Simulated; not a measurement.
# C2H3Cl3GaN: the cost of one run

Method: the settings change from run to run; program: unnamed code, Gaussian basis.

### 1 The molecule

An earlier PBE0-D4 in a triple-zeta def2 set relaxation fixed the geometry.

SMILES `CC#[N+][Ga-]([Cl])([Cl])[Cl]`, 10 atoms, charge 0, spin multiplicity 1.

Atoms are counted from 1 here; the program's logs count them from 0.

Bond lengths: C1–C2 1.440 Å, C1–H8 1.091 Å, C1–H9 1.091 Å, C1–H10 1.091 Å, C2–N3 1.142 Å, N3–Ga4 2.067 Å, Ga4–Cl5 2.149 Å, Ga4–Cl6 2.149 Å, Ga4–Cl7 2.149 Å. Angles: C2–C1–H8 109.5°, C2–C1–H9 109.5°, C2–C1–H10 109.5°, H8–C1–H9 109.4°, H8–C1–H10 109.4°, H9–C1–H10 109.4°, C1–C2–N3 180.0°, C2–N3–Ga4 179.7°, N3–Ga4–Cl5 100.5°, N3–Ga4–Cl6 100.5°, N3–Ga4–Cl7 100.6°, Cl5–Ga4–Cl6 116.8°, Cl5–Ga4–Cl7 116.8°, Cl6–Ga4–Cl7 116.8°.

### 2 B2GP-PLYP/x2c-TZVPPall

Options: charge +1, multiplicity 2, atoms shaken by 0.03 Å.

Contents of in.yaml:

```yaml
crystal:
  periodic: [false, false, false]
  atoms:
    - {symbol: C, position_ang: [0.094480, -1.381783, 1.764357]}
    - {symbol: C, position_ang: [0.051320, -0.484609, 0.635721]}
    - {symbol: N, position_ang: [0.022019, 0.219065, -0.250974]}
    - {symbol: Ga, position_ang: [-0.064055, 1.481064, -1.853359]}
    - {symbol: Cl, position_ang: [2.070063, 1.699932, -2.265015]}
    - {symbol: Cl, position_ang: [-1.004814, 3.144432, -0.983367]}
    - {symbol: Cl, position_ang: [-1.229902, 0.294731, -3.212634]}
    - {symbol: H, position_ang: [0.260946, -2.384410, 1.466162]}
    - {symbol: H, position_ang: [0.937797, -1.137825, 2.410580]}
    - {symbol: H, position_ang: [-0.894697, -1.341006, 2.340106]}
basis:
  gaussian: {orbitals: x2c-TZVPPall}
total_charge: 1
magnetization: {spin_polarized: true, initial_magnetization: 1}
hamiltonian: {xc: {name: B2GP-PLYP}}
output: {forces: true}
```

On the command line:

```
$ dft run in.yaml --threads 4 --pin off --events-out ev --progress --plain --max-ram 11315MiB
```

**Question.** How long does this run take on 4 threads of AMD EPYC 9R45, shared host, and how much memory does it need?

About 38 s, with a peak of 1.9 GiB.
